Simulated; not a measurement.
**YN: how the settings move a single-point run**

Question: which choices in the input matter for YN? The cell is built on a prototype (CsCl type) and needn't be the phase found in nature.

Computed with an electronic-structure code (reference: DFT, PBE, plane waves, PAW, unless a step's input says otherwise).

1 further run of the same task is left out (it didn't finish). Runs told in other sessions of the task aren't counted.

## 1. Starting point

Symmetry: Pm-3m, No. 221, cubic system. Conventional cell: a = 2.981 Å, b = 2.981 Å, c = 2.981 Å, α = 90.00°, β = 90.00°, γ = 90.00°. Y (site symmetry m-3m) has 8 N at 2.58 Å in its first shell of neighbours. Around N (site symmetry m-3m) lie 8 Y at 2.58 Å.

As a file:

```
CELL_PARAMETERS angstrom
2.98145 0.00000 0.00000
0.00000 2.98145 0.00000
0.00000 0.00000 2.98145
ATOMIC_POSITIONS crystal
Y 0.00000 0.00000 0.00000
N 0.50000 0.50000 0.50000
```

## 2. Baseline

input.yaml reads:

```yaml
crystal:
  lattice:
    - [2.9814450349, 0.0, 0.0]
    - [0.0, 2.9814450349, 0.0]
    - [0.0, 0.0, 2.9814450349]
  atoms:
    - { symbol: "Y", position: [0.0, 0.0, 0.0] }
    - { symbol: "N", position: [0.5, 0.5, 0.5] }
kpoints:
  mp_grid: { grid: [6, 6, 6] }
hamiltonian:
  xc: pbe
scf:
  occupations: { method: fermi_dirac, width: 0.02 }
  n_extra_bands: 4
output:
  forces: true
  stress: true
  eigenvalues: true
```

Launch:

```
dft run input.yaml --threads 4 --pin off --max-ram 3686MiB --backend cpu --events-out ev --progress --plain --runs-dir out
```

Standard output, cut to the lines that bear on the results:

```text
Warning: RAYON_NUM_THREADS=4 ignored (pool sized by the plan → 4); use --threads N
scf.n_extra_bands = 4 over 8 filled bands (N_el = 16.0): the run solves 12 bands
[...]
Pseudopotentials: kind: paw
Pseudopotential: Y, paw, valence charge 11, recommended cutoff 420 eV (normal), Y.paw
Pseudopotential: N, paw, valence charge 5, recommended cutoff 420 eV (normal), N.paw
Functional definition: PBE
[...]
Crystal: 2 atoms, lattice volume = 26.502 Å³
Basis set: ecut = 420 eV, 485 PW (Γ), exchange–correlation on 40×40×40 points (8 copies of the dense FFT grid, shifted against one another)
Bands: 12, of which v1, the nominal top of the filled ones, is band 8 counted from 1 (7 counted from 0)
Symmetry: 48 space group operations
Space group: Pm-3m (ITA 221), of the structure as read, at distance tolerance 3.0e-5 Å
k-points: 20 of 216
[...]
SCF iter   1: F=—  HF=-4234.209401 eV  |F-HF|=—  |Δ(HF+E_count)|=         —  Δρ=6.80e-3  dr2=1.81e-2  ethr=1.77e-3  ⟨swp⟩=5.8  Hψ=1281  notcnv=0
[...]
SCF iter   6: F=-4234.206458 eV  HF=-4234.206458 eV  |F-HF|=6.82e-11  |Δ(HF+E_count)|=   8.40e-9  Δρ=5.42e-7  dr2=8.93e-11  ethr=6.97e-11  ⟨swp⟩=1.9  Hψ=753  notcnv=0
[...]
SCF converged after 6 iterations
Free energy (F): -4234.206458 eV
[...]
E sigma→0 (E₀):  -4234.205948 eV
Entropy (-TS):   -0.001021 eV (-0.510 meV/atom)
Fermi energy:    14.102653 eV
[...]
--- Forces (eV/Å), atoms counted from 1 ---
  atom   1  Y      0.00000000    -0.00000000     0.00000000
  atom   2  N      0.00000000    -0.00000000    -0.00000000
[...]
--- Stress (GPa, compression-positive) ---
        2.052178       0.000000       0.000000
        0.000000       2.052178       0.000000
        0.000000       0.000000       2.052178
  P = ⅓ Tr σ = 2.0522 GPa (20.522 kbar)
--- Band table (eV; the first three rows and the last of 20) ---
  k-point 0: bands = ["-28.0561", "-7.3284", "-7.3284", "-7.3284", "0.5671", "13.6280", "13.6280", "14.3005", "14.3005", "14.3005", "19.2890", "21.2944"]
[...]
```

It took 0.43 s on 4 threads of Arm Neoverse N1, shared host; peak memory 0.27 GiB.

## 3. Variant: occupations.method gaussian, occupations.width 0.2

input.yaml: that of step 2 with these lines changed.

```diff
@@ -13,3 +13,3 @@
 scf:
-  occupations: { method: fermi_dirac, width: 0.02 }
+  occupations: { method: gaussian, width: 0.2 }
   n_extra_bands: 4
```

Launch:

```
dft run input.yaml --threads 4 --pin off --max-ram 3686MiB --backend cpu --events-out ev --progress --plain --runs-dir out
```

Standard output, cut to the lines that bear on the results:

```text
Warning: RAYON_NUM_THREADS=4 ignored (pool sized by the plan → 4); use --threads N
scf.n_extra_bands = 4 over 8 filled bands (N_el = 16.0): the run solves 12 bands
[...]
Pseudopotentials: kind: paw
Pseudopotential: Y, paw, valence charge 11, recommended cutoff 420 eV (normal), Y.paw
Pseudopotential: N, paw, valence charge 5, recommended cutoff 420 eV (normal), N.paw
Functional definition: PBE
[...]
Crystal: 2 atoms, lattice volume = 26.502 Å³
Basis set: ecut = 420 eV, 485 PW (Γ), exchange–correlation on 40×40×40 points (8 copies of the dense FFT grid, shifted against one another)
Bands: 12, of which v1, the nominal top of the filled ones, is band 8 counted from 1 (7 counted from 0)
Symmetry: 48 space group operations
Space group: Pm-3m (ITA 221), of the structure as read, at distance tolerance 3.0e-5 Å
k-points: 20 of 216
[...]
SCF iter   1: F=—  HF=-4234.213726 eV  |F-HF|=—  |Δ(HF+E_count)|=         —  Δρ=6.94e-3  dr2=1.89e-2  ethr=1.77e-3  ⟨swp⟩=5.0  Hψ=1236  notcnv=0
[...]
SCF iter   6: F=-4234.210670 eV  HF=-4234.210670 eV  |F-HF|=3.55e-11  |Δ(HF+E_count)|=   7.73e-9  Δρ=4.21e-7  dr2=5.05e-11  ethr=4.48e-11  ⟨swp⟩=1.8  Hψ=744  notcnv=0
[...]
SCF converged after 6 iterations
Free energy (F): -4234.210670 eV
[...]
E sigma→0 (E₀):  -4234.206076 eV
Entropy (-TS):   -0.009188 eV (-4.594 meV/atom)
Fermi energy:    14.195484 eV
[...]
--- Forces (eV/Å), atoms counted from 1 ---
  atom   1  Y     -0.00000000    -0.00000000     0.00000000
  atom   2  N      0.00000000     0.00000000    -0.00000000
[...]
--- Stress (GPa, compression-positive) ---
        2.074569       0.000000       0.000000
        0.000000       2.074569       0.000000
        0.000000       0.000000       2.074569
  P = ⅓ Tr σ = 2.0746 GPa (20.746 kbar)
--- Band table (eV; the first three rows and the last of 20) ---
  k-point 0: bands = ["-28.0530", "-7.3255", "-7.3255", "-7.3255", "0.5637", "13.6287", "13.6287", "14.2968", "14.2968", "14.2968", "19.2877", "21.2966"]
[...]
```

Wall time 0.44 s (4 threads of Arm Neoverse N1, shared host); peak memory 0.27 GiB.

Changing the smearing leaves the energy as it was (-0.1 meV/atom).

## 4. Variant: mp_grid.grid [2, 2, 2]

input.yaml: that of step 2 with these lines changed.

```diff
@@ -9,3 +9,3 @@
 kpoints:
-  mp_grid: { grid: [6, 6, 6] }
+  mp_grid: { grid: [2, 2, 2] }
 hamiltonian:
```

Launch:

```
dft run input.yaml --threads 4 --pin off --max-ram 3686MiB --backend cpu --events-out ev --progress --plain --runs-dir out
```

Standard output, cut to the lines that bear on the results:

```text
Warning: RAYON_NUM_THREADS=4 ignored (pool sized by the plan → 4); use --threads N
scf.n_extra_bands = 4 over 8 filled bands (N_el = 16.0): the run solves 12 bands
[...]
Pseudopotentials: kind: paw
Pseudopotential: Y, paw, valence charge 11, recommended cutoff 420 eV (normal), Y.paw
Pseudopotential: N, paw, valence charge 5, recommended cutoff 420 eV (normal), N.paw
Functional definition: PBE
[...]
Crystal: 2 atoms, lattice volume = 26.502 Å³
Basis set: ecut = 420 eV, 485 PW (Γ), exchange–correlation on 40×40×40 points (8 copies of the dense FFT grid, shifted against one another)
Bands: 12, of which v1, the nominal top of the filled ones, is band 8 counted from 1 (7 counted from 0)
Symmetry: 48 space group operations
Space group: Pm-3m (ITA 221), of the structure as read, at distance tolerance 3.0e-5 Å
k-points: 4 of 8
[...]
SCF iter   1: F=—  HF=-4233.238609 eV  |F-HF|=—  |Δ(HF+E_count)|=         —  Δρ=1.04e-2  dr2=2.29e-2  ethr=1.77e-3  ⟨swp⟩=5.5  Hψ=249  notcnv=0
[...]
SCF iter   6: F=-4233.237469 eV  HF=-4233.237469 eV  |F-HF|=3.05e-10  |Δ(HF+E_count)|=   2.31e-8  Δρ=1.70e-6  dr2=2.67e-10  ethr=3.22e-10  ⟨swp⟩=1.8  Hψ=155  notcnv=0
[...]
SCF converged after 6 iterations
Free energy (F): -4233.237469 eV
[...]
E sigma→0 (E₀):  -4233.232695 eV
Entropy (-TS):   -0.009548 eV (-4.774 meV/atom)
Fermi energy:    14.466984 eV
[...]
--- Forces (eV/Å), atoms counted from 1 ---
  atom   1  Y      0.00000000    -0.00000000    -0.00000000
  atom   2  N     -0.00000000     0.00000000     0.00000000
[...]
--- Stress (GPa, compression-positive) ---
        4.630018      -0.000000       0.000000
        0.000000       4.630018       0.000000
        0.000000       0.000000       4.630018
  P = ⅓ Tr σ = 4.6300 GPa (46.300 kbar)
--- Band table (eV) ---
  k-point 0: bands = ["-27.8125", "-7.1016", "-7.1016", "-7.1016", "0.4465", "13.6993", "13.6993", "14.1749", "14.1749", "14.1749", "19.2801", "21.4617"]
[...]
```

Run time: 0.35 s. Hardware: 4 threads of Arm Neoverse N1, shared host; peak memory 0.26 GiB.

Changing the k-point mesh moves the energy by +484.5 meV/atom, and the pressure goes from 2.1 to 4.6 GPa. Sampling errors of the energy have no fixed sign.

## 5. Changing settings: symmetry.detect false

input.yaml: that of step 2 with these lines changed.

```diff
@@ -8,2 +8,3 @@
     - { symbol: "N", position: [0.5, 0.5, 0.5] }
+  symmetry: { detect: false }
 kpoints:
```

Launch:

```
dft run input.yaml --threads 4 --pin off --max-ram 3686MiB --backend cpu --events-out ev --progress --plain --runs-dir out
```

Standard output, cut to the lines that bear on the results:

```text
Warning: RAYON_NUM_THREADS=4 ignored (pool sized by the plan → 4); use --threads N
scf.n_extra_bands = 4 over 8 filled bands (N_el = 16.0): the run solves 12 bands
[...]
Pseudopotentials: kind: paw
Pseudopotential: Y, paw, valence charge 11, recommended cutoff 420 eV (normal), Y.paw
Pseudopotential: N, paw, valence charge 5, recommended cutoff 420 eV (normal), N.paw
Functional definition: PBE
[...]
Crystal: 2 atoms, lattice volume = 26.502 Å³
Basis set: ecut = 420 eV, 485 PW (Γ), exchange–correlation on 40×40×40 points (8 copies of the dense FFT grid, shifted against one another)
Bands: 12, of which v1, the nominal top of the filled ones, is band 8 counted from 1 (7 counted from 0)
Symmetry: 1 space group operations
k-points: 112 of 216 (time reversal used)
[...]
SCF iter   1: F=—  HF=-4234.209472 eV  |F-HF|=—  |Δ(HF+E_count)|=         —  Δρ=6.81e-3  dr2=1.81e-2  ethr=1.77e-3  ⟨swp⟩=5.8  Hψ=7175  notcnv=0
[...]
SCF iter   6: F=-4234.206458 eV  HF=-4234.206458 eV  |F-HF|=9.37e-11  |Δ(HF+E_count)|=   8.25e-9  Δρ=6.32e-7  dr2=1.20e-10  ethr=6.66e-11  ⟨swp⟩=1.9  Hψ=4281  notcnv=0
[...]
SCF converged after 6 iterations
Free energy (F): -4234.206458 eV
[...]
E sigma→0 (E₀):  -4234.205948 eV
Entropy (-TS):   -0.001021 eV (-0.510 meV/atom)
Fermi energy:    14.102653 eV
[...]
--- Forces (eV/Å), atoms counted from 1 ---
  atom   1  Y     -0.00000401     0.00000293     0.00000137
  atom   2  N      0.00000343    -0.00000258    -0.00000120
[...]
--- Stress (GPa, compression-positive) ---
        2.052184       0.000000       0.000000
        0.000000       2.052177      -0.000000
        0.000000      -0.000000       2.052172
  P = ⅓ Tr σ = 2.0522 GPa (20.522 kbar)
--- Band table (eV; the first three rows and the last of 112) ---
  k-point 0: bands = ["-28.0561", "-7.3284", "-7.3284", "-7.3284", "0.5671", "13.6280", "13.6280", "14.3005", "14.3005", "14.3005", "19.2890", "21.2944"]
[...]
```

Wall time 1.4 s (4 threads of Arm Neoverse N1, shared host); peak memory 0.33 GiB.

Energy and cycle count are those of the reference, so the change (use of symmetry) left the result and the number of cycles as they were.

## 6. Changing settings: ecutwfc 350

input.yaml: that of step 2 with these lines changed.

```diff
@@ -19 +19,3 @@
   eigenvalues: true
+basis:
+  ecutwfc: 350
```

Launch:

```
dft run input.yaml --threads 4 --pin off --max-ram 3686MiB --backend cpu --events-out ev --progress --plain --runs-dir out
```

Standard output, cut to the lines that bear on the results:

```text
Warning: basis.ecutwfc = 350 eV is below the records' recommended 420 eV, and the density's cutoff is lower with it unless basis.ecutrho_ratio is high enough to keep the records' density cutoff: compare with a run at a higher cutoff
Warning: RAYON_NUM_THREADS=4 ignored (pool sized by the plan → 4); use --threads N
scf.n_extra_bands = 4 over 8 filled bands (N_el = 16.0): the run solves 12 bands
[...]
Pseudopotentials: kind: paw
Pseudopotential: Y, paw, valence charge 11, recommended cutoff 420 eV (normal), Y.paw
Pseudopotential: N, paw, valence charge 5, recommended cutoff 420 eV (normal), N.paw
Functional definition: PBE
[...]
Crystal: 2 atoms, lattice volume = 26.502 Å³
Basis set: ecut = 350 eV, 389 PW (Γ), exchange–correlation on 40×40×40 points (8 copies of the dense FFT grid, shifted against one another)
Bands: 12, of which v1, the nominal top of the filled ones, is band 8 counted from 1 (7 counted from 0)
Symmetry: 48 space group operations
Space group: Pm-3m (ITA 221), of the structure as read, at distance tolerance 3.0e-5 Å
k-points: 20 of 216
[...]
SCF iter   1: F=—  HF=-4234.153434 eV  |F-HF|=—  |Δ(HF+E_count)|=         —  Δρ=6.20e-3  dr2=1.44e-2  ethr=1.77e-3  ⟨swp⟩=5.8  Hψ=1263  notcnv=0
[...]
SCF iter   6: F=-4234.150919 eV  HF=-4234.150919 eV  |F-HF|=2.73e-12  |Δ(HF+E_count)|=   1.12e-8  Δρ=5.84e-7  dr2=4.50e-11  ethr=1.43e-10  ⟨swp⟩=2.0  Hψ=784  notcnv=0
[...]
SCF converged after 6 iterations
Free energy (F): -4234.150919 eV
[...]
E sigma→0 (E₀):  -4234.150408 eV
Entropy (-TS):   -0.001020 eV (-0.510 meV/atom)
Fermi energy:    14.104415 eV
[...]
--- Forces (eV/Å), atoms counted from 1 ---
  atom   1  Y      0.00000000     0.00000000     0.00000000
  atom   2  N      0.00000000    -0.00000000     0.00000000
[...]
--- Stress (GPa, compression-positive) ---
        1.955141       0.000000       0.000000
        0.000000       1.955141       0.000000
        0.000000       0.000000       1.955141
  P = ⅓ Tr σ = 1.9551 GPa (19.551 kbar)
--- Band table (eV; the first three rows and the last of 20) ---
  k-point 0: bands = ["-28.0568", "-7.3286", "-7.3286", "-7.3286", "0.5571", "13.6286", "13.6286", "14.3032", "14.3032", "14.3032", "19.2799", "21.2952"]
[...]
```

It took 0.42 s on 4 threads of Arm Neoverse N1, shared host; peak memory 0.26 GiB.

Changing the cutoff moves the energy by +27.8 meV/atom. The lower cutoff gives the higher energy: the smaller basis describes the state less well. The log warns that the cutoff is under what these potentials recommend, so the shift is basis error.

## 7. Changing settings: ecutwfc 250

input.yaml: that of step 2 with these lines changed.

```diff
@@ -19 +19,3 @@
   eigenvalues: true
+basis:
+  ecutwfc: 250
```

Launch:

```
dft run input.yaml --threads 4 --pin off --max-ram 3686MiB --backend cpu --events-out ev --progress --plain --runs-dir out
```

Standard output, cut to the lines that bear on the results:

```text
Warning: basis.ecutwfc = 250 eV is below the records' recommended 420 eV, and the density's cutoff is lower with it unless basis.ecutrho_ratio is high enough to keep the records' density cutoff: compare with a run at a higher cutoff
Warning: RAYON_NUM_THREADS=4 ignored (pool sized by the plan → 4); use --threads N
scf.n_extra_bands = 4 over 8 filled bands (N_el = 16.0): the run solves 12 bands
[...]
Pseudopotentials: kind: paw
Pseudopotential: Y, paw, valence charge 11, recommended cutoff 420 eV (normal), Y.paw
Pseudopotential: N, paw, valence charge 5, recommended cutoff 420 eV (normal), N.paw
Functional definition: PBE
[...]
Crystal: 2 atoms, lattice volume = 26.502 Å³
Basis set: ecut = 250 eV, 251 PW (Γ), exchange–correlation on 32×32×32 points (8 copies of the dense FFT grid, shifted against one another)
Bands: 12, of which v1, the nominal top of the filled ones, is band 8 counted from 1 (7 counted from 0)
Symmetry: 48 space group operations
Space group: Pm-3m (ITA 221), of the structure as read, at distance tolerance 3.0e-5 Å
k-points: 20 of 216
[...]
SCF iter   1: F=—  HF=-4233.210915 eV  |F-HF|=—  |Δ(HF+E_count)|=         —  Δρ=2.38e-2  dr2=5.56e-2  ethr=1.77e-3  ⟨swp⟩=5.8  Hψ=1245  notcnv=0
[...]
SCF iter   6: F=-4233.202988 eV  HF=-4233.202988 eV  |F-HF|=7.48e-9  |Δ(HF+E_count)|=   2.68e-7  Δρ=5.71e-6  dr2=1.00e-8  ethr=6.25e-10  ⟨swp⟩=5.0  Hψ=1055  notcnv=0
[...]
SCF converged after 6 iterations
Free energy (F): -4233.202988 eV
[...]
E sigma→0 (E₀):  -4233.202478 eV
Entropy (-TS):   -0.001019 eV (-0.510 meV/atom)
Fermi energy:    14.151034 eV
[...]
--- Forces (eV/Å), atoms counted from 1 ---
  atom   1  Y     -0.00000000    -0.00000000     0.00000000
  atom   2  N      0.00000000     0.00000000    -0.00000000
[...]
--- Stress (GPa, compression-positive) ---
        3.198718       0.000000       0.000000
        0.000000       3.198718       0.000000
        0.000000       0.000000       3.198718
  P = ⅓ Tr σ = 3.1987 GPa (31.987 kbar)
--- Band table (eV; the first three rows and the last of 20) ---
  k-point 0: bands = ["-28.0534", "-7.3135", "-7.3135", "-7.3135", "0.3961", "13.6545", "13.6545", "14.2636", "14.2636", "14.2636", "19.1737", "21.3355"]
[...]
```

Run time: 0.38 s. Hardware: 4 threads of Arm Neoverse N1, shared host; peak memory 0.25 GiB.

Changing the cutoff moves the energy by +501.7 meV/atom, and the pressure goes from 2.1 to 3.2 GPa. The lower cutoff gives the higher energy: the smaller basis describes the state less well. The log warns that the cutoff is under what these potentials recommend, so the shift is basis error.

## 8. Changed: occupations.method methfessel_paxton, occupations.width 0.05

input.yaml: that of step 2 with these lines changed.

```diff
@@ -13,3 +13,3 @@
 scf:
-  occupations: { method: fermi_dirac, width: 0.02 }
+  occupations: { method: methfessel_paxton, width: 0.05 }
   n_extra_bands: 4
```

Launch:

```
dft run input.yaml --threads 4 --pin off --max-ram 3686MiB --backend cpu --events-out ev --progress --plain --runs-dir out
```

Standard output, cut to the lines that bear on the results:

```text
Warning: RAYON_NUM_THREADS=4 ignored (pool sized by the plan → 4); use --threads N
scf.n_extra_bands = 4 over 8 filled bands (N_el = 16.0): the run solves 12 bands
[...]
Pseudopotentials: kind: paw
Pseudopotential: Y, paw, valence charge 11, recommended cutoff 420 eV (normal), Y.paw
Pseudopotential: N, paw, valence charge 5, recommended cutoff 420 eV (normal), N.paw
Functional definition: PBE
[...]
Crystal: 2 atoms, lattice volume = 26.502 Å³
Basis set: ecut = 420 eV, 485 PW (Γ), exchange–correlation on 40×40×40 points (8 copies of the dense FFT grid, shifted against one another)
Bands: 12, of which v1, the nominal top of the filled ones, is band 8 counted from 1 (7 counted from 0)
Symmetry: 48 space group operations
Space group: Pm-3m (ITA 221), of the structure as read, at distance tolerance 3.0e-5 Å
k-points: 20 of 216
[...]
SCF converged after 5 iterations
Stability not checked: this state was not tested for a lower state beside it, because cold or Methfessel-Paxton smearing, or corrected tetrahedra, fill the levels in a way that the test cannot read (fill_not_monotonic; see scf.lower_state_search)
Free energy (F): -4234.205852 eV
[...]
E sigma→0 (E₀):  -4234.205757 eV
Entropy (-TS):   -0.000380 eV (-0.190 meV/atom)
Fermi energy:    14.092007 eV
[...]
--- Forces (eV/Å), atoms counted from 1 ---
  atom   1  Y     -0.00000000    -0.00000000    -0.00000000
  atom   2  N      0.00000000    -0.00000000    -0.00000000
[...]
--- Stress (GPa, compression-positive) ---
        2.053634       0.000000       0.000000
        0.000000       2.053634       0.000000
        0.000000       0.000000       2.053634
  P = ⅓ Tr σ = 2.0536 GPa (20.536 kbar)
--- Band table (eV; the first three rows and the last of 20) ---
  k-point 0: bands = ["-28.0562", "-7.3285", "-7.3285", "-7.3285", "0.5671", "13.6280", "13.6280", "14.3005", "14.3005", "14.3005", "19.2890", "21.2944"]
[...]
```

Wall time 0.42 s (4 threads of Arm Neoverse N1, shared host); peak memory 0.27 GiB.

Changing the smearing hardly moves the energy: +0.1 meV/atom. Cost: 5 SCF cycles against 6.

## 9. Comparison

| run | ending | energy change | pressure (GPa) | gap (eV) | force (eV/Å) | cycles | time |
| --- | --- | --- | --- | --- | --- | --- | --- |
| reference | converged | 0 | 2.1 | 0.00 | 0.00 | 6 | 0.43 s |
| 1: occupations.method gaussian, occupations.width 0.2 | converged | -0.1 meV/atom (σ→0) | 2.1 | 0.00 | 0.00 | 6 | 0.44 s |
| 2: mp_grid.grid [2, 2, 2] | converged | +484.5 meV/atom | 4.6 | 0.00 | 0.00 | 6 | 0.35 s |
| 3: symmetry.detect false | converged | 0.0 meV/atom | 2.1 | 0.00 | 0.00 | 6 | 1.4 s |
| 4: ecutwfc 350 | converged | +27.8 meV/atom | 2.0 | 0.00 | 0.00 | 6 | 0.42 s |
| 5: ecutwfc 250 | converged | +501.7 meV/atom | 3.2 | 0.00 | 0.00 | 6 | 0.38 s |
| 6: occupations.method methfessel_paxton, occupations.width 0.05 | converged | +0.1 meV/atom (σ→0) | 2.1 | 0.00 | 0.00 | 5 | 0.42 s |

Residual by cycle in the longest SCF loop of each run; runs are numbered as in the table. The quantity is the density residual dr2, in eV.

| cycle | reference | run 1 | run 2 | run 3 | run 4 | run 5 | run 6 |
| --- | --- | --- | --- | --- | --- | --- | --- |
| 1 | 0.0181 | 0.0189 | 0.0229 | 0.0181 | 0.0144 | 0.0556 | 0.018 |
| 2 | 0.00105 | 0.00136 | 0.00553 | 0.00104 | 0.00107 | 0.0044 | 0.00102 |
| 3 | 5.3e-5 | 3.8e-5 | 3.5e-5 | 5.4e-5 | 4.3e-5 | 3.1e-4 | 5.3e-5 |
| 4 | 3.5e-7 | 3.2e-7 | 8.6e-7 | 3.9e-7 | 4.2e-7 | 4.0e-6 | 3.4e-7 |
| 5 | 1.1e-8 | 7.2e-9 | 5.1e-8 | 1.1e-8 | 2.3e-8 | 2.8e-7 | 1.1e-8 |
| 6 | 8.9e-11 | 5.1e-11 | 2.7e-10 | 1.2e-10 | 4.5e-11 | 1.0e-8 | - |

Runs 4 and 5 ran under the cutoff that the potentials recommend, as the log warns, so basis error is mixed into their values, and swamps them where the cutoff is far short.
